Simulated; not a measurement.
# MnHO2: the cost of one run

Method: DFT PBE, scalar-relativistic, plane waves, PAW.

The runs add the D3(BJ) dispersion term to the functional named.

## Step 1: The starting structure

Symmetry: Cm, No. 8, monoclinic system. The conventional cell has a = 5.739 Å, b = 2.888 Å, c = 4.760 Å, α = 90.00°, β = 107.05°, γ = 90.00°. Mn (site symmetry m) has 4 O at 1.90 to 1.96 Å in its first shell of neighbours. H (site symmetry m) is surrounded by 1 O at 1.05 Å. Around O (site symmetry m) lie 1 H at 1.05 Å. O (site symmetry m) is surrounded by 1 H at 1.47 Å and 2 Mn at 1.90 Å.

Structure file:

```cif
data_structure
_symmetry_space_group_name_H-M 'Cm'
_symmetry_Int_Tables_number 8
_cell_length_a 5.7390
_cell_length_b 2.8882
_cell_length_c 4.7600
_cell_angle_alpha 90.000
_cell_angle_beta 107.054
_cell_angle_gamma 90.000
_cell_volume 75.43
loop_
_atom_site_label
_atom_site_type_symbol
_atom_site_symmetry_multiplicity
_atom_site_Wyckoff_symbol
_atom_site_fract_x
_atom_site_fract_y
_atom_site_fract_z
_atom_site_occupancy
Mn1 Mn 2 a 0.02251 0.00000 0.98086 1
H1 H 2 a 0.01617 0.50000 0.44687 1
O1 O 2 a 0.44597 0.00000 0.21780 1
O2 O 2 a 0.10831 0.50000 0.76969 1
```

This cell comes from an earlier session at PBE: 9.429 Å³/atom at 0.01 GPa, on a 14×14×8 mesh.

## Step 2: Ferromagnetic, larger cell

input.yaml

```yaml
crystal:
  lattice:
    - [-1.4235258746, 0.0, 4.5421602371]
    - [0.0, -2.8882060612, 0.0]
    - [5.7388957721, 0.0, 0.0347796896]
  atoms:
    - { symbol: Mn, position: [0.0191412484, 0.0, 0.9774948169], spin: 4.0 }
    - { symbol: H, position: [0.5531331108, 0.0, 0.4838294281] }
    - { symbol: O, position: [0.7822005205, 0.0, 0.5540333914] }
    - { symbol: O, position: [0.2303116403, 0.0, 0.3916909136] }
    - { symbol: Mn, position: [0.0191412484, 0.5, 1.4774948169], spin: 4.0 }
    - { symbol: H, position: [0.5531331108, 0.5, 0.9838294281] }
    - { symbol: O, position: [0.7822005205, 0.5, 1.0540333914] }
    - { symbol: O, position: [0.2303116403, 0.5, 0.8916909136] }
basis:
  ecutwfc: 420
  ecutrho_ratio: 4
kpoints:
  mp_grid: { grid: [6, 10, 6] }
hamiltonian:
  xc: pbe
  dispersion: d3bj
scf:
  occupations: { method: gaussian, width: 0.05 }
  lower_state_search: "off"
output:
  forces: true
  stress: true
  eigenvalues: true
  populations: true
magnetization:
  spin_polarized: true
```

Started as:

```
dft run input.yaml --threads 4 --pin off --max-ram 10240MiB --backend cpu --events-out ev --progress --plain --runs-dir out
```

What time and memory should one allow on 4 threads of Intel Xeon Platinum 8259CL at 2.50GHz (Skylake/Cascade Lake), shared host?

About 27 s, with a peak of 0.81 GiB.
